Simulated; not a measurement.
# HCl4: the cost of one run

Program: an electronic-structure code. Level of theory: DFT PBE+D3(BJ), scalar-relativistic, plane waves, PAW. These are calculated values, not measurements.

### Step 1. The starting structure

Symmetry: I-43m, No. 217, cubic system. Conventional cell: a = 6.809 Å, b = 6.809 Å, c = 6.809 Å, α = 90.00°, β = 90.00°, γ = 90.00°. Around H (site symmetry -43m) lie 4 Cl at 2.03 Å. Cl (site symmetry 3m) is surrounded by 1 H at 2.03 Å.

Coordinates:

```
H Cl
1.0
    -3.40453    3.40453    3.40453
     3.40453   -3.40453    3.40453
     3.40453    3.40453   -3.40453
H Cl
1 4
Direct
  0.00000 0.00000 0.00000
  0.34400 0.34400 0.34400
  0.65600 0.00000 0.00000
  0.00000 0.00000 0.65600
  0.00000 0.65600 0.00000
```

Recipe of the guess: species swapped into a database cell of SiF4 (I-43m, No. 217), with H on the Si sites and Cl on the F sites. Lengths come from tabulated atomic sizes and are only a guess.

### Step 2. The guess as it stands, on a coarse mesh

input.yaml reads:

```yaml
crystal:
  lattice:
    - [-3.40452641, 3.40452641, 3.40452641]
    - [3.40452641, -3.40452641, 3.40452641]
    - [3.40452641, 3.40452641, -3.40452641]
  atoms:
    - { symbol: H, position: [0.0, 0.0, 0.0] }
    - { symbol: Cl, position: [0.34400001, 0.34400001, 0.34400001] }
    - { symbol: Cl, position: [0.65599999, 0.0, 0.0] }
    - { symbol: Cl, position: [0.0, 0.0, 0.65599999] }
    - { symbol: Cl, position: [0.0, 0.65599999, 0.0] }
basis:
  ecutwfc: 420
kpoints:
  mp_grid: { grid: [4, 4, 4] }
hamiltonian:
  xc: pbe
  dispersion: d3bj
scf:
  occupations: { method: gaussian, width: 0.1 }
  lower_state_search: "off"
output:
  forces: true
  stress: true
  eigenvalues: true
```

The run is started by

```bash
$ dft run input.yaml --threads 1 --pin off --max-ram 2560MiB --backend cpu --events-out ev --progress --plain --runs-dir out
```

What time and memory should one allow on 1 thread of Intel Xeon at 2.50GHz (Skylake/Cascade Lake), shared host?

About 4.3 s, with a peak of 0.34 GiB.
